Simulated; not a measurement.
A first try at a ladder of methods at one geometry of AlF2HSe, SMILES [F][Al]([F])[SeH], using the program through its Python package.

`methods_alf2hse.py`:
```python
"""One geometry of AlF2HSe, method by method."""

import logging
import sys

import dft as az

logging.basicConfig(stream=sys.stdout, format="[%(levelname)s] %(message)s")
log = logging.getLogger("calc")
log.setLevel(logging.INFO)

geometry = (
    az.Crystal.molecule()
    .atom("F", (1.0495, 0.1077, 1.9434))
    .atom("Al", (0.3182, -0.4614, 0.3787))
    .atom("F", (1.1112, -1.7983, -0.5109))
    .atom("Se", (-1.5991, 0.5352, -0.5317))
    .atom("H", (-0.83, 1.5431, -1.3209))
)

setup = geometry.calculation().basis(gaussian="def2-SVP")

methods = ["mp2", "ccsd", "ccsd_t"]
reports = [setup.correlation(m).report for m in methods]
log.info(f"Hartree-Fock reference {reports[0]['reference_energy_ev'] / 27.211386246:.6f} Ha")
best = reports[-1]["free_energy_ev"] - reports[-1]["reference_energy_ev"]
for method, each in zip(methods, reports):
    gained = each["free_energy_ev"] - each["reference_energy_ev"]
    log.info(f"{method:8s} total {each['free_energy_ev'] / 27.211386246:.6f} Ha  correlation {gained:9.4f} eV  ({100 * gained / best:.1f} % of the last)")
```

Running `python methods_alf2hse.py` prints:
```text
Traceback (most recent call last):
  File "methods_alf2hse.py", line 24, in <module>
    reports = [setup.correlation(m).report for m in methods]
               ^^^^^^^^^^^^^^^^^^^^^^^^^^^
AttributeError: 'Calculation' object has no attribute 'report'
```

Find the fault and give the corrected script.

The fault: the calculation is never run. Mended:

`methods_alf2hse.py`:
```python
"""One geometry of AlF2HSe, method by method."""

import logging
import sys

import dft as az

logging.basicConfig(stream=sys.stdout, format="[%(levelname)s] %(message)s")
log = logging.getLogger("calc")
log.setLevel(logging.INFO)

geometry = (
    az.Crystal.molecule()
    .atom("F", (1.0495, 0.1077, 1.9434))
    .atom("Al", (0.3182, -0.4614, 0.3787))
    .atom("F", (1.1112, -1.7983, -0.5109))
    .atom("Se", (-1.5991, 0.5352, -0.5317))
    .atom("H", (-0.83, 1.5431, -1.3209))
)

setup = geometry.calculation().basis(gaussian="def2-SVP")

methods = ["mp2", "ccsd", "ccsd_t"]
reports = [setup.correlation(m).run(threads=1, pin="off").report for m in methods]
log.info(f"Hartree-Fock reference {reports[0]['reference_energy_ev'] / 27.211386246:.6f} Ha")
best = reports[-1]["free_energy_ev"] - reports[-1]["reference_energy_ev"]
for method, each in zip(methods, reports):
    gained = each["free_energy_ev"] - each["reference_energy_ev"]
    log.info(f"{method:8s} total {each['free_energy_ev'] / 27.211386246:.6f} Ha  correlation {gained:9.4f} eV  ({100 * gained / best:.1f} % of the last)")
```

With that change:

```console
$ python methods_alf2hse.py
[INFO] Hartree-Fock reference -2840.849502 Ha
[INFO] mp2      total -2841.521583 Ha  correlation  -18.2883 eV  (96.7 % of the last)
[INFO] ccsd     total -2841.531233 Ha  correlation  -18.5508 eV  (98.1 % of the last)
[INFO] ccsd_t   total -2841.544391 Ha  correlation  -18.9089 eV  (100.0 % of the last)
```

Reading the output:
- Total energies depend on the basis set; only differences at equal settings carry meaning.
- The geometry is a force-field or estimated start, not a minimum of this method, and the basis set is short of its limit. A lower total doesn't mark the better method: functionals have no common bound, and MP2 and coupled cluster aren't variational.
- Inner cores stay frozen; a filled d shell under the valence of the heavier atoms is correlated with it.
- It ran for 8.8 s on 1 thread of Arm Neoverse V2, on a shared host, peak memory 0.29 GiB.

(Lines on the test bed's own set-up are left out of the output.)
